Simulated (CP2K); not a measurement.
# BNH3Br (SMILES NBBr) at MNDO

What is the vertical electron affinity of BNH3Br at MNDO? 

The results are computed with CP2K 2026.2.

4 further runs of the same task are left out: 2 that didn't finish, 2 set aside as unsound or not needed.

### Step 1. The system as given

The species is BNH3Br (6 atoms), meant as a singlet with charge 0. As SMILES, `NBBr`. Geometry: relaxed at PBE0-D4/def2-TZVP.

Bond lengths: N1–B2 1.380 Å, B2–Br3 1.931 Å, N1–H4 1.006 Å, N1–H5 1.006 Å, B2–H6 1.190 Å. Angles: N1–B2–Br3 119.6°, N1–B2–H6 122.0°, Br3–B2–H6 118.4°, B2–N1–H4 122.1°, B2–N1–H5 123.3°, H4–N1–H5 114.6°.

### Step 2. Energy and gradient at MNDO

The input, molecule.xyz:

```xyz
6

N     -0.228400    -0.210700    -0.724700
B      0.246400    -0.041600     0.560100
Br     0.107800     1.687200     1.408500
H     -0.174900    -1.094700    -1.201500
H     -0.652700     0.528800    -1.259400
H      0.743900    -0.933100     1.170700
```

The input, job.inp:

```
&GLOBAL
    PROJECT job
    RUN_TYPE ENERGY_FORCE
    PRINT_LEVEL MEDIUM
&END GLOBAL

&FORCE_EVAL
    METHOD QS
    &DFT
        ! Quickstep
        &QS
            METHOD MNDO
            EPS_DEFAULT 1.0E-10
            &SE
                &COULOMB
                    CUTOFF [angstrom] 50
                    RC_RANGE [angstrom] 0
                &END COULOMB
                &EXCHANGE
                    CUTOFF [angstrom] 50
                    RC_RANGE [angstrom] 0
                &END EXCHANGE
            &END SE
        &END QS
        ! cluster boundary conditions
        &POISSON
            PERIODIC NONE
            POISSON_SOLVER ANALYTIC
        &END POISSON
        ! SCF settings
        &SCF
            SCF_GUESS ATOMIC
            EPS_SCF 1.0E-06
            MAX_SCF 100
            ADDED_MOS 2
            &DIAGONALIZATION
                ALGORITHM STANDARD
            &END DIAGONALIZATION
            &MIXING
                METHOD DIRECT_P_MIXING
                ALPHA 0.4
            &END MIXING
        &END SCF
        &PRINT
            &MOMENTS
                PERIODIC F
                REFERENCE COM
                MAX_MOMENT 1
            &END MOMENTS
            &MO ON
                ENERGIES T
                OCCUPATION_NUMBERS T
                NDIGITS 6
                &EACH
                    QS_SCF 0
                &END EACH
                ADD_LAST NUMERIC
            &END MO
            &HIRSHFELD OFF
            &END HIRSHFELD
        &END PRINT
    &END DFT
    &SUBSYS
        &CELL
            ABC 13.4 14.8 14.7
            PERIODIC NONE
        &END CELL
        &TOPOLOGY
            COORD_FILE_NAME molecule.xyz
            COORD_FILE_FORMAT XYZ
            &CENTER_COORDINATES
            &END CENTER_COORDINATES
        &END TOPOLOGY
    &END SUBSYS
    &PRINT
        &FORCES ON
        &END FORCES
    &END PRINT
&END FORCE_EVAL
```

Started as:

```bash
$ OMP_NUM_THREADS=1 cp2k.psmp -i job.inp -o job.out
```

What it wrote, cut to the lines that bear on the results:

```text
CP2K| version string:                                       CP2K version 2026.2
[...]
 GLOBAL| Method name                                                        CP2K
[...]
 GLOBAL| Run type                                                   ENERGY_FORCE
[...]
                             - Atoms:                                          6
[...]
                             - Spherical basis functions:                     15
[...]
 Number of electrons:                                                         18
[...]
     1 P_Mix/Diag. 0.40E+00    0.0     0.75231059       -20.6253824185 -2.06E+01
[...]
    17 DIIS/Diag.  0.42E-07    0.0     0.00000017       -24.6133899252 -9.05E-12
  *** SCF run converged in    17 steps ***
  Core-core repulsion energy [eV]:                            741.55824140575953
  Core Hamiltonian energy [eV]:                             -1092.11870658339262
  Two-electron integral energy [eV]:                         -638.40787217756599
  Electronic energy [eV]:                                   -1411.32264267217579
  Total energy [eV]:                                         -669.76440126641614
  Atomic reference energy [eV]:                               668.00449728557885
  Heat of formation [kcal/mol]:                               -40.58435314513788
[...]
 SE_DIPOLE| Moment [Debye]          0.60280297       1.52099036       2.52906673
 SE_DIPOLE| Derivative [a.u.]       0.00000000       0.00000000       0.00000000
 ENERGY| Total FORCE_EVAL ( QS ) energy [hartree]            -24.613389925225889
 FORCES| Atomic forces [hartree/bohr]
 FORCES|   Atom     x               y               z               |f|
 FORCES|      1  1.14993142E-03  4.45768786E-03  5.91752134E-03   7.49735835E-03
 FORCES|      2  3.27186426E-04  1.38355046E-04  8.75719942E-04   9.45028303E-04
 FORCES|      3  1.37773890E-03 -1.55032693E-02 -7.26779815E-03   1.71776137E-02
 FORCES|      4 -1.32866401E-03  8.97372120E-03  2.91246080E-03   9.52761503E-03
 FORCES|      5  3.63212484E-03 -9.33944189E-03  2.49470658E-03   1.03267162E-02
 FORCES|      6 -5.15831758E-03  1.12729471E-02 -4.93261052E-03   1.33423469E-02
 FORCES| Sum     1.37043155E-16 -3.33066907E-16  5.55111512E-17
 FORCES| Total atomic force                                       3.64411689E-16
[...]
```

It took 0.42 s on 1 thread of Arm Neoverse N1, shared host; peak memory 0.13 GiB.

### Step 3. The doublet anion, same level

molecule.xyz is that of step 2.

The input, qs.inp:

```
&GLOBAL
  PROJECT qs
  RUN_TYPE ENERGY_FORCE
  PRINT_LEVEL MEDIUM
&END GLOBAL

&FORCE_EVAL
  METHOD QUICKSTEP
  &DFT
    CHARGE -1
    MULTIPLICITY 2
    UKS T
    &QS
      METHOD MNDO
      EPS_DEFAULT 1.0E-10
      &SE
        &COULOMB
          CUTOFF [angstrom] 50
          RC_RANGE [angstrom] 0
        &END COULOMB
        &EXCHANGE
          CUTOFF [angstrom] 50
          RC_RANGE [angstrom] 0
        &END EXCHANGE
      &END SE
    &END QS
    &POISSON
      PERIODIC NONE
      POISSON_SOLVER ANALYTIC
    &END POISSON
    &SCF
      SCF_GUESS ATOMIC
      EPS_SCF 1.0E-06
      MAX_SCF 100
      ADDED_MOS 4
      &DIAGONALIZATION
        ALGORITHM STANDARD
      &END DIAGONALIZATION
      &MIXING
        METHOD DIRECT_P_MIXING
        ALPHA 0.4
      &END MIXING
    &END SCF
    &PRINT
      &MOMENTS
        PERIODIC F
        REFERENCE COM
        MAX_MOMENT 1
      &END MOMENTS
      &MO ON
        ENERGIES T
        OCCUPATION_NUMBERS T
        NDIGITS 6
        &EACH
          QS_SCF 0
        &END EACH
        ADD_LAST NUMERIC
      &END MO
      &HIRSHFELD OFF
      &END HIRSHFELD
    &END PRINT
  &END DFT
  &SUBSYS
    &CELL
      ABC 13.4 14.8 14.7
      PERIODIC NONE
    &END CELL
    &TOPOLOGY
      COORD_FILE_NAME molecule.xyz
      COORD_FILE_FORMAT XYZ
      &CENTER_COORDINATES
      &END CENTER_COORDINATES
    &END TOPOLOGY
  &END SUBSYS
  &PRINT
    &FORCES ON
    &END FORCES
  &END PRINT
&END FORCE_EVAL
```

Started as:

```bash
$ OMP_NUM_THREADS=1 cp2k.psmp qs.inp > qs.out
```

What it wrote, cut to the lines that bear on the results:

```text
CP2K| version string:                                       CP2K version 2026.2
[...]
 GLOBAL| Method name                                                        CP2K
[...]
 GLOBAL| Run type                                                   ENERGY_FORCE
[...]
                             - Atoms:                                          6
[...]
                             - Spherical basis functions:                     15
[...]
 Number of electrons:                                                         10
[...]
     1 P_Mix/Diag. 0.40E+00    0.0     0.52637114       -20.8556682652 -2.09E+01
[...]
    18 DIIS/Diag.  0.21E-06    0.0     0.00000037       -24.6057381927 -5.94E-12
  *** SCF run converged in    18 steps ***
  Core-core repulsion energy [eV]:                            741.55824140575953
  Core Hamiltonian energy [eV]:                             -1129.24654536389721
  Two-electron integral energy [eV]:                         -563.73576615630429
  Electronic energy [eV]:                                   -1411.11442844204930
  Total energy [eV]:                                         -669.55618703628988
  Atomic reference energy [eV]:                               668.00449728557885
  Heat of formation [kcal/mol]:                               -35.78281855160536
[...]
 SE_DIPOLE| Moment [Debye]          1.02592805      -2.02882498       1.12858743
 SE_DIPOLE| Derivative [a.u.]       0.00000000       0.00000000       0.00000000
 ENERGY| Total FORCE_EVAL ( QS ) energy [hartree]            -24.605738192730144
 FORCES| Atomic forces [hartree/bohr]
 FORCES|   Atom     x               y               z               |f|
 FORCES|      1 -3.08049005E-03 -1.63841912E-02 -1.88571386E-02   2.51698791E-02
 FORCES|      2  4.72304301E-03  9.27798800E-03  1.80377933E-02   2.08266700E-02
 FORCES|      3 -1.25053920E-03  2.44215748E-02  1.37223085E-02   2.80406654E-02
 FORCES|      4 -5.59865746E-03  7.39590620E-03 -8.68229152E-03   1.27053760E-02
 FORCES|      5  4.72683151E-03 -1.25581580E-02  2.97691653E-03   1.37445371E-02
 FORCES|      6  4.79812194E-04 -1.21531198E-02 -7.19758829E-03   1.41327215E-02
 FORCES| Sum    -7.28583860E-17  1.11022302E-16  0.00000000E+00
 FORCES| Total atomic force                                       1.32794187E-16
[...]
```

Run time: 0.44 s. Hardware: 1 thread of Arm Neoverse N1, shared host; peak memory 0.13 GiB.

### Step 4. Results

Level: MNDO.

```
                                                 quantity           value
                             singlet BNH3Br: total energy    -24.61339 Eh
                            singlet BNH3Br: dipole moment          3.01 D
                              singlet BNH3Br: HOMO energy       -11.18 eV
                              singlet BNH3Br: LUMO energy         0.45 eV
                            singlet BNH3Br: HOMO–LUMO gap        11.63 eV
singlet BNH3Br: heat of formation at this unrelaxed shape  -40.6 kcal/mol
                 singlet BNH3Br: largest force on an atom      0.883 eV/Å
                              doublet anion: total energy    -24.60574 Eh
        doublet anion: HOMO energy (highest over α and β)        -0.04 eV
         doublet anion: LUMO energy (lowest over α and β)         8.29 eV
 doublet anion: heat of formation at this unrelaxed shape  -35.8 kcal/mol
                  doublet anion: largest force on an atom      1.442 eV/Å
        vertical electron affinity (to the doublet anion)       -0.208 eV
```

**Reading.** The anion lies 0.21 eV (4.8 kcal/mol) above the neutral: the electron isn't bound at this level. The largest force (singlet BNH3Br) is 0.88 eV/Å: the shape isn't a stationary point for this species at this level.
